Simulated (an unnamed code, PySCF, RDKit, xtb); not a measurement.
# C4H7BrO: which of the isomers drawn lies lowest?, part 2 of 2

Which of a sample of isomers of C4H7BrO is the most stable in the gas at 298.15 K, and what are its properties? The sample is small against all isomers, and the most stable one of this formula need not be in it.

xtb, the unnamed code and PySCF; isolated molecules. The steps go on from the part before.

## 9. Energies at the top level

Each finalist gets a single point at CCSD(T)/def2-SVP + MP2/def2-TZVPP - MP2/def2-SVP.

c575a, CCSD(T)/def2-SVP:

input.yaml reads:

```yaml
crystal:
  periodic: [false, false, false]
  atoms:
    - {symbol: C, position_ang: [0.962678, -0.281976, 0.406935]}
    - {symbol: C, position_ang: [0.272358, 1.085480, 0.391555]}
    - {symbol: C, position_ang: [-0.266114, 1.458592, -1.002510]}
    - {symbol: C, position_ang: [-0.850397, 1.111849, 1.415931]}
    - {symbol: Br, position_ang: [-1.511043, 2.982951, 1.766347]}
    - {symbol: O, position_ang: [-1.343408, 0.191346, 1.990092]}
    - {symbol: H, position_ang: [1.352374, -0.530954, 1.412912]}
    - {symbol: H, position_ang: [0.257000, -1.083180, 0.110798]}
    - {symbol: H, position_ang: [1.810197, -0.284160, -0.306299]}
    - {symbol: H, position_ang: [0.982268, 1.880204, 0.707930]}
    - {symbol: H, position_ang: [-1.006848, 0.710494, -1.350605]}
    - {symbol: H, position_ang: [-0.747606, 2.454790, -0.997260]}
    - {symbol: H, position_ang: [0.571141, 1.476553, -1.727688]}
basis:
  gaussian: {orbitals: def2-SVP}
correlation: {method: ccsd_t, frozen_orbitals: {O: 1, Br: 9, C: 1, H: 0}}
```

Launch:

```bash
dft run input.yaml --threads 4 --pin off --max-ram 7830MiB --events-out events.jsonl --progress --plain --runs-dir runs
```

Log, shortened:

```text
Warning: RAYON_NUM_THREADS=4 ignored (pool sized by the plan → 4); use --threads N
Functional definition: HF
  name "HF"
[...]
1382 factors; integrals over basis functions are off by at most 1.1e-3 eV
[...]
mean field -76255.59353122 eV, -2802.3413743746 hartree, gradient 7.3e-6 eV, S^2 0.000000; 0 other end points of the search recorded, 0 dependent functions left out
14 core orbitals not correlated: weight in the atoms' cores, before any rotation towards them, 1.000 or more for the frozen orbitals, at most 0.000 for the correlated occupied ones
reference -76255.59353122 eV, -2802.3413743746 hartree; 23, 23 occupied and 100, 100 virtual orbitals, 1382 factors
second order -26.68108158 eV of doubles, -0.00000000 eV of singles
cycle   1  -26.96280041 eV  change   -2.8e-1 eV  update   1.3e-1
[...]
cycle   9  -27.84545494 eV  change   -3.8e-5 eV  update   5.0e-5
perturbative correction -0.91202365 eV, -0.0335162510 hartree
Total energy: -76284.35100981 eV, -2803.3981922202 hartree
```

Wall time 31 s (4 threads of Arm Neoverse V1, shared host); peak memory 1.1 GiB.

## 10. c575a at MP2/def2-TZVPP

input.yaml: that of step 9 with these lines changed.

```diff
@@ -17,3 +17,7 @@
 basis:
-  gaussian: {orbitals: def2-SVP}
-correlation: {method: ccsd_t, frozen_orbitals: {O: 1, Br: 9, C: 1, H: 0}}
+  gaussian:
+    orbitals: def2-TZVPP
+total_charge: 0
+correlation:
+  method: mp2
+  frozen_orbitals: {O: 1, Br: 9, C: 1, H: 0}
```

Launch:

```bash
dft run input.yaml --threads 4 --pin off --max-ram 7830MiB --events-out events.jsonl --progress --plain --runs-dir runs
```

Log, shortened:

```text
Warning: RAYON_NUM_THREADS=4 ignored (pool sized by the plan → 4); use --threads N
[... 2 set-up lines as earlier in the session ...]
[...]
1834 factors; integrals over basis functions are off by at most 1.2e-3 eV
[...]
mean field -76271.33517997 eV, -2802.9198692963 hartree, gradient 1.8e-6 eV, S^2 0.000000; 0 other end points of the search recorded, 0 dependent functions left out
14 core orbitals not correlated: weight in the atoms' cores, before any rotation towards them, 1.000 or more for the frozen orbitals, at most 0.000 for the correlated occupied ones
reference -76271.33517997 eV, -2802.9198692963 hartree; 23, 23 occupied and 264, 264 virtual orbitals, 1834 factors
second order -32.45765273 eV of doubles, -0.00000000 eV of singles
Total energy: -76303.79283271 eV, -2804.1126660336 hartree
```

Wall time 8.7 s (4 threads of Arm Neoverse V1, shared host); peak memory 0.99 GiB.

## 11. c308a at CCSD(T)/def2-SVP

input.yaml reads:

```yaml
crystal:
  periodic: [false, false, false]
  atoms:
    - {symbol: C, position_ang: [-1.412890, 1.087922, -0.745958]}
    - {symbol: C, position_ang: [-0.201170, 2.020598, -0.785409]}
    - {symbol: C, position_ang: [0.995289, 1.519148, 0.029982]}
    - {symbol: C, position_ang: [1.662632, 0.297979, -0.552547]}
    - {symbol: Br, position_ang: [3.142145, -0.362197, 0.638515]}
    - {symbol: O, position_ang: [1.424268, -0.258938, -1.579661]}
    - {symbol: H, position_ang: [-1.171213, 0.097630, -1.180076]}
    - {symbol: H, position_ang: [-2.258642, 1.508796, -1.324950]}
    - {symbol: H, position_ang: [-1.765822, 0.928312, 0.294286]}
    - {symbol: H, position_ang: [0.121708, 2.180125, -1.835727]}
    - {symbol: H, position_ang: [-0.478744, 3.020492, -0.390348]}
    - {symbol: H, position_ang: [1.792652, 2.288784, 0.119482]}
    - {symbol: H, position_ang: [0.718264, 1.276213, 1.078600]}
basis:
  gaussian:
    orbitals: def2-SVP
correlation:
  method: ccsd_t
  frozen_orbitals: {O: 1, Br: 9, C: 1, H: 0}
```

Launch:

```bash
dft run input.yaml --threads 4 --pin off --max-ram 7830MiB --events-out events.jsonl --progress --plain --runs-dir runs
```

Log, shortened:

```text
Warning: RAYON_NUM_THREADS=4 ignored (pool sized by the plan → 4); use --threads N
[... 2 set-up lines as earlier in the session ...]
[...]
1383 factors; integrals over basis functions are off by at most 1.2e-3 eV
[...]
mean field -76255.59613178 eV, -2802.3414699433 hartree, gradient 7.2e-6 eV, S^2 0.000000; 0 other end points of the search recorded, 0 dependent functions left out
14 core orbitals not correlated: weight in the atoms' cores, before any rotation towards them, 1.000 or more for the frozen orbitals, at most 0.000 for the correlated occupied ones
reference -76255.59613178 eV, -2802.3414699433 hartree; 23, 23 occupied and 100, 100 virtual orbitals, 1383 factors
second order -26.61024424 eV of doubles, -0.00000000 eV of singles
cycle   1  -26.92468230 eV  change   -3.1e-1 eV  update   1.3e-1
[...]
cycle   9  -27.79908709 eV  change   -3.7e-5 eV  update   4.9e-5
perturbative correction -0.90046518 eV, -0.0330914851 hartree
Total energy: -76284.29568404 eV, -2803.3961590359 hartree
```

Run time: 32 s. Hardware: 4 threads of Arm Neoverse V1, shared host; peak memory 1.1 GiB.

## 12. Putting it together

Energies in kcal/mol from c575a; G adds the thermal terms to the CCSD(T)/def2-SVP + MP2/def2-TZVPP - MP2/def2-SVP energy. The columns left of the relaxed level are at the tight-binding geometries.

```tsv
label	SMILES	spin	GFN2-xTB	HF/STO-3G	r2SCAN-D4/def2-SVP	PBE-D3(BJ)/def2-SVP	HF/def2-SVP	MP2/def2-SVP	CCSD(T)/def2-SVP + MP2/def2-TZVPP - MP2/def2-SVP	G	share at equilibrium	T1
c575a	CC(C)C(=O)Br	singlet	0.0	0.0	0.0	0.0	0.0	0.0	0.0	0.0	92.2 %	0.012
c308a	CCCC(=O)Br	singlet	1.0	0.8	0.7	0.5	-0.1	1.6	1.5	1.5	7.7 %	0.012
c111a	CC(=O)CCBr	singlet	7.5	5.1	8.6	9.3	0.0	8.7	5.7	4.9	< 0.1 %	0.011
```

Lowest found: c575a, `CC(C)C(=O)Br`, a singlet. Bond lengths: C1–C2 1.532 Å, C2–C3 1.540 Å, C2–C4 1.520 Å, C4–Br5 2.015 Å, C4–O6 1.192 Å, C1–H7 1.107 Å, C1–H8 1.108 Å, C1–H9 1.108 Å, C2–H10 1.112 Å, C3–H11 1.109 Å, C3–H12 1.106 Å, C3–H13 1.108 Å. Some angles: C1–C2–C3 112.5°, C1–C2–C4 110.0°, C3–C2–C4 110.3°, C2–C4–Br5 112.1°, C2–C4–O6 128.1°, Br5–C4–O6 119.9°, C1–C2–H10 110.3°, C3–C2–H10 107.9°, C4–C2–H10 105.5°, C2–C1–H7 111.6°.

```xyz
13

C     0.9627   -0.2820    0.4069
C     0.2724    1.0855    0.3916
C    -0.2661    1.4586   -1.0025
C    -0.8504    1.1118    1.4159
Br   -1.5110    2.9830    1.7663
O    -1.3434    0.1913    1.9901
H     1.3524   -0.5310    1.4129
H     0.2570   -1.0832    0.1108
H     1.8102   -0.2842   -0.3063
H     0.9823    1.8802    0.7079
H    -1.0068    0.7105   -1.3506
H    -0.7476    2.4548   -0.9973
H     0.5711    1.4766   -1.7277
```

## 13. Density, orbitals and dipole (PBE0/def2-SVPD)

input.yaml reads:

```yaml
crystal:
  periodic: [false, false, false]
  atoms:
    - {symbol: C, position_ang: [0.962678, -0.281976, 0.406935]}
    - {symbol: C, position_ang: [0.272358, 1.085480, 0.391555]}
    - {symbol: C, position_ang: [-0.266114, 1.458592, -1.002510]}
    - {symbol: C, position_ang: [-0.850397, 1.111849, 1.415931]}
    - {symbol: Br, position_ang: [-1.511043, 2.982951, 1.766347]}
    - {symbol: O, position_ang: [-1.343408, 0.191346, 1.990092]}
    - {symbol: H, position_ang: [1.352374, -0.530954, 1.412912]}
    - {symbol: H, position_ang: [0.257000, -1.083180, 0.110798]}
    - {symbol: H, position_ang: [1.810197, -0.284160, -0.306299]}
    - {symbol: H, position_ang: [0.982268, 1.880204, 0.707930]}
    - {symbol: H, position_ang: [-1.006848, 0.710494, -1.350605]}
    - {symbol: H, position_ang: [-0.747606, 2.454790, -0.997260]}
    - {symbol: H, position_ang: [0.571141, 1.476553, -1.727688]}
basis:
  gaussian: {orbitals: def2-SVPD}
hamiltonian: {xc: {name: PBE0}}
output: {forces: true, orbitals: {seedname: orbitals}}
```

Launch:

```bash
dft run input.yaml --threads 4 --pin off --max-ram 7830MiB --events-out events.jsonl --progress --plain --runs-dir runs
```

Log, shortened:

```text
Warning: RAYON_NUM_THREADS=4 ignored (pool sized by the plan → 4); use --threads N
Functional definition: PBE0
  name "PBE0"
[...]
1786 factors; their error is unknown
[...]
mean field -76327.93451635 eV, -2804.9998565437 hartree, gradient 3.4e-5 eV, S^2 0.000000; 0 other end points of the search recorded, 0 dependent functions left out
[...]
reference -76327.93455942 eV, -2804.9998581264 hartree; 37, 37 occupied and 163, 163 virtual orbitals, 1786 factors
[...]
Atom 8 at     1.810197    -0.284160    -0.306299 Å, force    -0.249967     0.026003     0.201018 eV/Å
Atom 9 at     0.982268     1.880204     0.707930 Å, force    -0.192487    -0.230725    -0.082389 eV/Å
Atom 10 at    -1.006848     0.710494    -1.350605 Å, force     0.214398     0.207182     0.105792 eV/Å
Atom 11 at    -0.747606     2.454790    -0.997260 Å, force     0.148237    -0.291270    -0.009332 eV/Å
Atom 12 at     0.571141     1.476553    -1.727688 Å, force    -0.224597    -0.007886     0.227247 eV/Å
Dipole moment:     0.467469    -0.066116    -0.462232 e Å
```

It took 6.3 s on 4 threads of Arm Neoverse V1, shared host; peak memory 0.7 GiB.

## 14. Electronic excitations (TD-PBE0/def2-SVPD)

An in-house driver calls PySCF's response routines at TD-PBE0/def2-SVPD; it has no typed input.

Log:

```text
coarse grid: 50536 points
cycle   1  E = -2804.8702929869  dE = -5.655e-01  |g| = 7.799e-01  |ddm| = 4.807e+00
cycle   2  E = -2804.2966978003  dE =  5.736e-01  |g| = 1.888e+00  |ddm| = 2.643e+00
cycle   3  E = -2804.9908499924  dE = -6.942e-01  |g| = 1.756e-01  |ddm| = 1.900e+00
cycle   4  E = -2804.9978604371  dE = -7.010e-03  |g| = 9.154e-02  |ddm| = 3.691e-01
cycle   5  E = -2804.9997598541  dE = -1.899e-03  |g| = 2.045e-02  |ddm| = 1.495e-01
cycle   6  E = -2804.9998507022  dE = -9.085e-05  |g| = 7.213e-03  |ddm| = 4.306e-02
cycle   7  E = -2804.9998664683  dE = -1.577e-05  |g| = 1.413e-03  |ddm| = 1.295e-02
cycle   8  E = -2804.9998669610  dE = -4.928e-07  |g| = 5.100e-04  |ddm| = 3.192e-03
final grid: 106720 points
cycle   9  E = -2804.9999065938  dE = -6.526e-08  |g| = 5.757e-04  |ddm| = 9.719e-03
cycle  10  E = -2804.9999064989  dE =  9.483e-08  |g| = 8.935e-04  |ddm| = 2.023e-03
cycle  11  E = -2804.9999066559  dE = -1.570e-07  |g| = 2.035e-04  |ddm| = 1.201e-03
cycle  12  E = -2804.9999066635  dE = -7.646e-09  |g| = 2.690e-05  |ddm| = 2.111e-04
cycle  13  E = -2804.9999066637  dE = -1.646e-10  |g| = 7.322e-06  |ddm| = 4.567e-05
converged SCF energy = -2804.9999066637

Static polarisability (au): isotropic 77.102, principal 61.548 73.220 96.537

Singlet excitations
state   eV       nm        f      main configurations
  1   4.8697    254.6   0.00015   H->L 0.64, H-2->L 0.32
  2   5.5136    224.9   0.00003   H-2->L 0.54, H->L 0.35, H-1->L 0.11
  3   5.7434    215.9   0.00220   H-1->L 0.69, H->L+1 0.13, H-2->L 0.12
  4   6.1859    200.4   0.00486   H->L+1 0.67, H-2->L+1 0.24
  5   6.2646    197.9   0.00095   H-1->L+1 0.90, H-2->L+1 0.09
  6   7.1883    172.5   0.40098   H-2->L+1 0.47, H-3->L 0.18, H->L+1 0.12
  7   7.5397    164.4   0.05987   H-4->L 0.59, H-3->L 0.30
  8   7.6462    162.2   0.01989   H->L+2 0.90

Triplet excitations (Tamm-Dancoff, eV): 4.3745 5.1796 5.3870
```

The roots found:

```tsv
excited state	energy (eV)	strength
1	4.870	0.0001
2	5.514	0.0000
3	5.743	0.0022
4	6.186	0.0049
5	6.265	0.0009
6	7.188	0.4010
7	7.540	0.0599
8	7.646	0.0199
```

## 15. NMR shieldings (GIAO PBE0/pcSseg-1)

An in-house driver calls PySCF's response routines at GIAO PBE0/pcSseg-1; it has no typed input.

Log:

```text
coarse grid: 50536 points
cycle   1  E = -2805.0210859507  dE = -6.598e-01  |g| = 1.043e+00  |ddm| = 3.149e+00
cycle   2  E = -2804.3977378384  dE =  6.233e-01  |g| = 2.006e+00  |ddm| = 1.782e+00
cycle   3  E = -2805.1350453640  dE = -7.373e-01  |g| = 3.634e-01  |ddm| = 1.598e+00
cycle   4  E = -2805.1587062815  dE = -2.366e-02  |g| = 1.210e-01  |ddm| = 3.955e-01
cycle   5  E = -2805.1619848606  dE = -3.279e-03  |g| = 3.967e-02  |ddm| = 1.402e-01
cycle   6  E = -2805.1623058498  dE = -3.210e-04  |g| = 1.042e-02  |ddm| = 4.388e-02
cycle   7  E = -2805.1623316293  dE = -2.578e-05  |g| = 2.718e-03  |ddm| = 1.496e-02
cycle   8  E = -2805.1623335642  dE = -1.935e-06  |g| = 5.349e-04  |ddm| = 2.998e-03
final grid: 106720 points
cycle   9  E = -2805.1623833142  dE = -4.105e-09  |g| = 7.441e-04  |ddm| = 1.840e-03
cycle  10  E = -2805.1623830687  dE =  2.455e-07  |g| = 1.366e-03  |ddm| = 1.433e-03
cycle  11  E = -2805.1623834141  dE = -3.454e-07  |g| = 2.142e-04  |ddm| = 1.023e-03
cycle  12  E = -2805.1623834228  dE = -8.681e-09  |g| = 2.061e-05  |ddm| = 1.570e-04
cycle  13  E = -2805.1623834229  dE = -8.185e-11  |g| = 7.805e-06  |ddm| = 2.711e-05
converged SCF energy = -2805.1623834229

GIAO shielding tensors (ppm)
atom      isotropic    diamagn.    paramagn.     s11        s22        s33       span
  0 C      162.608     248.052     -85.445    150.902    155.745    181.176     30.274
  1 C      127.659     250.047    -122.389     99.752    115.240    167.984     68.232
  2 C      160.993     246.921     -85.928    143.850    157.954    181.173     37.323
  3 C      -15.304     249.939    -265.243   -119.630     16.223     57.493    177.123
  4 Br    1564.048    3122.512   -1558.464    645.494   1214.026   2832.624   2187.130
  5 O     -293.760     398.997    -692.757   -677.526   -394.554    190.800    868.327
  6 H       29.567      29.669      -0.102     25.380     27.483     35.839     10.459
  7 H       29.800      30.828      -1.027     26.599     27.683     35.119      8.520
  8 H       30.208      30.208      -0.000     25.853     28.128     36.643     10.790
  9 H       28.355      30.090      -1.735     24.534     29.315     31.216      6.683
 10 H       30.026      29.635       0.390     26.886     27.817     35.374      8.488
 11 H       28.859      28.115       0.744     23.562     29.559     33.456      9.894
 12 H       29.804      29.205       0.599     25.854     27.524     36.033     10.179
```

Isotropic shieldings, averaged over atoms that the bond graph makes equivalent (absolute, not shifts; non-relativistic, which misses 10 ppm and more beside bromine and heavier atoms):

```tsv
atoms	shielding (ppm)
C1, C3	161.8
C2	127.7
C4	-15.3
Br5	1564.0
O6	-293.8
H7, H8, H9, H11, H12, H13	29.71
H10	28.36
```

## 16. The cation at the same geometry (PBE0/def2-SVPD)

input.yaml: that of step 13 with these lines changed.

```diff
@@ -1 +1,4 @@
+basis:
+  gaussian:
+    orbitals: def2-SVPD
 crystal:
@@ -16,5 +19,7 @@
     - {symbol: H, position_ang: [0.571141, 1.476553, -1.727688]}
-basis:
-  gaussian: {orbitals: def2-SVPD}
-hamiltonian: {xc: {name: PBE0}}
-output: {forces: true, orbitals: {seedname: orbitals}}
+total_charge: 1
+magnetization:
+  spin_polarized: true
+  initial_magnetization: 1
+hamiltonian:
+  xc: pbe0
```

Launch:

```bash
dft run input.yaml --threads 4 --pin off --max-ram 7830MiB --events-out events.jsonl --progress --plain --runs-dir runs
```

Log, shortened:

```text
Warning: RAYON_NUM_THREADS=4 ignored (pool sized by the plan → 4); use --threads N
[... 2 set-up lines as earlier in the session ...]
[...]
1786 factors; their error is unknown
[...]
mean field -76317.58578141 eV, -2804.6195475493 hartree, gradient 8.6e-6 eV, S^2 0.767838; 4 other end points of the search recorded, 0 dependent functions left out
reference -76317.58583292 eV, -2804.6195494421 hartree; 37, 36 occupied and 163, 164 virtual orbitals, 1786 factors
Total energy: -76317.58583292 eV, -2804.6195494421 hartree
```

It took 20 s on 4 threads of Arm Neoverse V1, shared host; peak memory 0.96 GiB.

Difference from the parent: 10.35 eV.

## 17. The anion at the same geometry (PBE0/def2-SVPD)

input.yaml: that of step 16 with these lines changed.

```diff
@@ -1,4 +1 @@
-basis:
-  gaussian:
-    orbitals: def2-SVPD
 crystal:
@@ -19,7 +16,7 @@
     - {symbol: H, position_ang: [0.571141, 1.476553, -1.727688]}
-total_charge: 1
-magnetization:
-  spin_polarized: true
-  initial_magnetization: 1
-hamiltonian:
-  xc: pbe0
+basis:
+  gaussian: {orbitals: def2-SVPD}
+total_charge: -1
+magnetization: {spin_polarized: true, initial_magnetization: 1}
+hamiltonian: {xc: {name: PBE0}}
+scf: {lower_state_search: off}
```

Launch:

```bash
dft run input.yaml --threads 4 --pin off --max-ram 7830MiB --events-out events.jsonl --progress --plain --runs-dir runs
```

Log, shortened:

```text
Warning: RAYON_NUM_THREADS=4 ignored (pool sized by the plan → 4); use --threads N
[... 2 set-up lines as earlier in the session ...]
[...]
1786 factors; their error is unknown
[...]
mean field -76327.45089544 eV, -2804.9820838032 hartree, gradient 5.3e-6 eV, S^2 0.754980; 0 other end points of the search recorded, 0 dependent functions left out
reference -76327.45093756 eV, -2804.9820853509 hartree; 38, 37 occupied and 162, 163 virtual orbitals, 1786 factors
Total energy: -76327.45093756 eV, -2804.9820853509 hartree
Checks for a lower state left out: stability, starts, cluster_reference, orbital_swaps, neighbouring_geometries, increment
```

Wall time 6.6 s (4 threads of Arm Neoverse V1, shared host); peak memory 0.8 GiB.

Parent less the species with the added electron: -0.48 eV. The extra electron isn't bound at this geometry, so the number measures the basis, not the molecule.

## 18. The triplet at the same geometry (PBE0/def2-SVPD)

input.yaml: that of step 17 with these lines changed.

```diff
@@ -17,6 +17,8 @@
 basis:
-  gaussian: {orbitals: def2-SVPD}
-total_charge: -1
-magnetization: {spin_polarized: true, initial_magnetization: 1}
-hamiltonian: {xc: {name: PBE0}}
-scf: {lower_state_search: off}
+  gaussian:
+    orbitals: def2-SVPD
+magnetization:
+  spin_polarized: true
+  initial_magnetization: 2
+hamiltonian:
+  xc: {name: PBE0}
```

Launch:

```bash
dft run input.yaml --threads 4 --pin off --max-ram 7830MiB --events-out events.jsonl --progress --plain --runs-dir runs
```

Log, shortened:

```text
Warning: RAYON_NUM_THREADS=4 ignored (pool sized by the plan → 4); use --threads N
[... 2 set-up lines as earlier in the session ...]
[...]
1786 factors; their error is unknown
[...]
mean field -76323.59889811 eV, -2804.8405255120 hartree, gradient 3.0e-5 eV, S^2 2.011977; 6 other end points of the search recorded, 0 dependent functions left out
reference -76323.59894290 eV, -2804.8405271582 hartree; 38, 36 occupied and 162, 164 virtual orbitals, 1786 factors
Total energy: -76323.59894290 eV, -2804.8405271582 hartree
```

Run time: 15 s. Hardware: 4 threads of Arm Neoverse V1, shared host; peak memory 0.92 GiB.

It lies 4.34 eV above the singlet.

## 19. What came out

This closing draws on all 2 parts.

```
                                           quantity                                                                     value
                             lowest structure found                                                     CC(C)C(=O)Br, singlet
                                      next finalist                             CCCC(=O)Br, singlet, 1.5 kcal/mol higher in G
          share at equilibrium, among the finalists                                                                    92.2 %
                                             funnel  35 starts, 35 minima at GFN2-xTB, 18 screening runs, 5 relaxed, 3 ranked
                     dipole moment (PBE0/def2-SVPD)                                                                    3.17 D
                       HOMO energy (PBE0/def2-SVPD)                                                                  -8.22 eV
                       LUMO energy (PBE0/def2-SVPD)                                                                  -1.37 eV
                     HOMO–LUMO gap (PBE0/def2-SVPD)                                                                   6.85 eV
              lowest excitation (TD-PBE0/def2-SVPD)                                                       4.87 eV (f = 0.000)
       strongest of the states computed, same level                                                       7.19 eV (f = 0.401)
lowest triplet excitation, same level, Tamm-Dancoff                                                                   4.37 eV
                         vertical ionisation energy                                                                  10.35 eV
                         vertical electron affinity                        -0.48 eV (unbound: the value depends on the basis)
                      vertical triplet less singlet                                                                  +4.34 eV
```

The lowest structure found is `CC(C)C(=O)Br`. Its margin of 1.5 kcal/mol is inside the likely error of CCSD(T)/def2-SVP + MP2/def2-TZVPP - MP2/def2-SVP with harmonic terms (about 1.5 kcal/mol), so the order of the first two is not settled. GFN2-xTB, r2SCAN-D4/def2-SVP, PBE-D3(BJ)/def2-SVP and MP2/def2-SVP already put its bonding pattern lowest among the structures in one piece; HF/STO-3G favours the singlet Br[C@@H]1CCOC1 (c300b, not a finalist); HF/def2-SVP favours the singlet CCCC(=O)Br. 19 minima inside the window were never screened. The search is not exhaustive (a finite list of starts, one conformer a finalist), so a lower isomer can't be ruled out. Only 14 drawn patterns were tried, so whole families of isomers are missing, and the result ranks this sample alone.
